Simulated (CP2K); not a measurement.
**CH8BNOSi (SMILES B[Si](C)(N)O): AM1**

What is the energy change on altering one bond length of CH8BNOSi at AM1? 

The results are computed with CP2K 2026.2.

1 further run of the same task is left out (set aside as unsound or not needed).

### 1 The structure to begin with

The species is CH8BNOSi (13 atoms), meant as a singlet with charge 0. As SMILES, `B[Si](C)(N)O`. The shape comes from a force field and isn't a relaxed structure. This is one conformer, not always the lowest.

Bond lengths: B1–Si2 1.906 Å, Si2–C3 1.896 Å, Si2–N4 1.789 Å, Si2–O5 1.725 Å, B1–H6 1.156 Å, B1–H7 1.222 Å, C3–H8 1.043 Å, C3–H9 1.102 Å, C3–H10 1.098 Å, N4–H11 1.001 Å, N4–H12 1.099 Å, O5–H13 1.032 Å. Some angles: B1–Si2–C3 110.7°, B1–Si2–N4 109.0°, B1–Si2–O5 109.6°, C3–Si2–N4 111.2°, C3–Si2–O5 109.5°, N4–Si2–O5 106.8°, Si2–B1–H6 124.9°, Si2–B1–H7 118.8°, Si2–C3–H8 108.3°, Si2–C3–H9 106.1°.

### 2 A single-point energy at AM1

mol.inp

```
&GLOBAL
 PROJECT mol
 RUN_TYPE ENERGY
 PRINT_LEVEL MEDIUM
&END GLOBAL
&FORCE_EVAL
 METHOD QUICKSTEP
 &DFT
  &QS
   METHOD AM1
   EPS_DEFAULT 1.0E-10
   &SE
    &COULOMB
     CUTOFF [angstrom] 50
     RC_RANGE [angstrom] 0
    &END COULOMB
    &EXCHANGE
     CUTOFF [angstrom] 50
     RC_RANGE [angstrom] 0
    &END EXCHANGE
   &END SE
  &END QS
  &POISSON
   PERIODIC NONE
   POISSON_SOLVER ANALYTIC
  &END POISSON
  # self-consistent field
  &SCF
   SCF_GUESS ATOMIC
   EPS_SCF 1.0E-06
   MAX_SCF 30
   &OT
    MINIMIZER DIIS
    PRECONDITIONER FULL_ALL
   &END OT
   &OUTER_SCF
    EPS_SCF 1.0E-06
    MAX_SCF 8
   &END OUTER_SCF
  &END SCF
  # extra output
  &PRINT
   &MOMENTS
    PERIODIC F
    REFERENCE COM
    MAX_MOMENT 1
   &END MOMENTS
   &MO_CUBES
    NLUMO 3
    NHOMO -1
    WRITE_CUBE F
   &END MO_CUBES
   &HIRSHFELD OFF
   &END HIRSHFELD
  &END PRINT
 &END DFT
 # atoms, cell and kinds
 &SUBSYS
  &CELL
   ABC 15.6 15.8 16.7
   PERIODIC NONE
  &END CELL
  &COORD
   B     -0.387500     1.016800     1.551000
   Si     0.379500    -0.007800     0.138900
   C     -0.772400    -0.041600    -1.366800
   N      0.712600    -1.661300     0.734300
   O      1.897700     0.674300    -0.312600
   H      0.119500     1.223200     2.569600
   H     -1.462700     1.565900     1.362000
   H     -1.675700    -0.475100    -1.078300
   H     -0.897400     1.007700    -1.679500
   H     -0.267300    -0.650100    -2.129200
   H      1.037700    -2.217000    -0.032200
   H     -0.287300    -2.067600     0.941600
   H      1.623700     1.597800    -0.684100
  &END COORD
  &TOPOLOGY
   &CENTER_COORDINATES
   &END CENTER_COORDINATES
  &END TOPOLOGY
 &END SUBSYS
&END FORCE_EVAL
```

Run with:

```sh
$ OMP_NUM_THREADS=1 cp2k.psmp -i mol.inp -o mol.out
```

What it wrote:

```text
CP2K| version string:                                       CP2K version 2026.2
[...]
 GLOBAL| Method name                                                        CP2K
[...]
 GLOBAL| Run type                                                         ENERGY
[...]
                             - Atoms:                                         13
[...]
                             - Spherical basis functions:                     28
[...]
 Number of electrons:                                                         30
[...]
     1 OT DIIS     0.15E+00    0.0     0.32476110       -27.7935739612 -2.78E+01
[...]
     8 OT DIIS     0.15E+00    0.0     0.00000080       -33.7694028325 -1.31E-09
  *** SCF run converged in     8 steps ***
  Core-core repulsion energy [eV]:                           2099.71902441756129
  Core Hamiltonian energy [eV]:                             -1466.82257372766730
  Two-electron integral energy [eV]:                        -3103.61726754116080
  Electronic energy [eV]:                                   -3018.63120749824793
  Total energy [eV]:                                         -918.91218308068653
  Atomic reference energy [eV]:                               916.76643146266406
  Heat of formation [kcal/mol]:                               -49.48221174324638
[...]
 SE_DIPOLE| Moment [Debye]          2.25562053      -0.33412081       1.42937205
 SE_DIPOLE| Derivative [a.u.]       0.00000000       0.00000000       0.00000000
 *** WARNING in qs_scf_post_se.F:140 :: Printing of MO cube files not ***
 *** implemented for Semi-Empirical method.                           ***
 ENERGY| Total FORCE_EVAL ( QS ) energy [hartree]            -33.769402832457722
[...]
```

It took 0.8 s on 1 thread of Arm Neoverse N1, shared host; peak memory 0.14 GiB.

### 3 The distorted shape, same level

mol.inp

```
&global
  project_name mol
  run_type ENERGY
  print_level MEDIUM
&end global

&force_eval
  method QUICKSTEP
  &dft
    ! Quickstep
    &qs
      method AM1
      eps_default 1.0E-10
      &se
        &coulomb
          cutoff [angstrom] 50
          rc_range [angstrom] 0
        &end coulomb
        &exchange
          cutoff [angstrom] 50
          rc_range [angstrom] 0
        &end exchange
      &end se
    &end qs
    ! cluster boundary conditions
    &poisson
      periodic NONE
      poisson_solver ANALYTIC
    &end poisson
    ! SCF settings
    &scf
      scf_guess ATOMIC
      eps_scf 1.0E-06
      max_scf 30
      &ot
        minimizer DIIS
        preconditioner FULL_ALL
      &end ot
      &outer_scf
        eps_scf 1.0E-06
        max_scf 8
      &end outer_scf
    &end scf
    &print
      &moments
        periodic F
        reference COM
        max_moment 1
      &end moments
      &mo_cubes
        nlumo 3
        nhomo -1
        write_cube F
      &end mo_cubes
      &hirshfeld OFF
      &end hirshfeld
    &end print
  &end dft
  ! structure
  &subsys
    ! box in angstrom
    &cell
      abc 15.6 16 16.7
      periodic NONE
    &end cell
    &coord
      B     -0.332709     0.832129     1.625288
      Si     0.434291    -0.192471     0.213188
      C     -0.717609    -0.226271    -1.292512
      N      0.767391    -1.845971     0.808588
      O      1.952491     0.489629    -0.238312
      H      0.174291     1.038529     2.643888
      H     -1.407909     1.381229     1.436288
      H     -1.620909    -0.659771    -1.004012
      H     -0.842609     0.823029    -1.605212
      H     -0.212509    -0.834771    -2.054912
      H      1.092491    -2.401671     0.042088
      H     -0.232509    -2.252271     1.015888
      H      1.623700     1.597800    -0.684100
    &end coord
    &topology
      &center_coordinates
      &end center_coordinates
    &end topology
  &end subsys
&end force_eval
```

Run with:

```sh
$ OMP_NUM_THREADS=1 cp2k.psmp -i mol.inp -o mol.out
```

What it wrote:

```text
CP2K| version string:                                       CP2K version 2026.2
[...]
 GLOBAL| Method name                                                        CP2K
[...]
 GLOBAL| Run type                                                         ENERGY
[...]
                             - Atoms:                                         13
[...]
                             - Spherical basis functions:                     28
[...]
 Number of electrons:                                                         30
[...]
     1 OT DIIS     0.15E+00    0.0     0.32031945       -27.8802521459 -2.79E+01
[...]
     8 OT DIIS     0.15E+00    0.0     0.00000070       -33.7321577150 -9.63E-10
  *** SCF run converged in     8 steps ***
  Core-core repulsion energy [eV]:                           2088.81192694560195
  Core Hamiltonian energy [eV]:                             -1464.64937055289124
  Two-electron integral energy [eV]:                        -3084.12249657130542
  Electronic energy [eV]:                                   -3006.71061883854418
  Total energy [eV]:                                         -917.89869189294211
  Atomic reference energy [eV]:                               916.76643146266406
  Heat of formation [kcal/mol]:                               -26.11054787932586
[...]
 SE_DIPOLE| Moment [Debye]          2.18670872      -0.62507244       1.56483103
 SE_DIPOLE| Derivative [a.u.]       0.00000000       0.00000000       0.00000000
 *** WARNING in qs_scf_post_se.F:140 :: Printing of MO cube files not ***
 *** implemented for Semi-Empirical method.                           ***
 ENERGY| Total FORCE_EVAL ( QS ) energy [hartree]            -33.732157715006622
[...]
```

It took 0.78 s on 1 thread of Arm Neoverse N1, shared host; peak memory 0.14 GiB.

### 4 Summary of results

Level: AM1.

```
                                                          quantity           value
                                         first shape: total energy    -33.76940 Eh
                                        first shape: dipole moment          2.69 D
                                    first shape: heat of formation  -49.5 kcal/mol
                                     distorted shape: total energy    -33.73216 Eh
                                    distorted shape: dipole moment          2.76 D
                                distorted shape: heat of formation  -26.1 kcal/mol
energy change with the O5–H13 bond stretched from 1.032 to 1.239 Å        1.013 eV
```

**Reading.** With the O5–H13 bond stretched from 1.032 to 1.239 Å the energy rises by 1.01 eV (98 kJ/mol). The first shape isn't relaxed at this level, so the change isn't measured from a minimum.
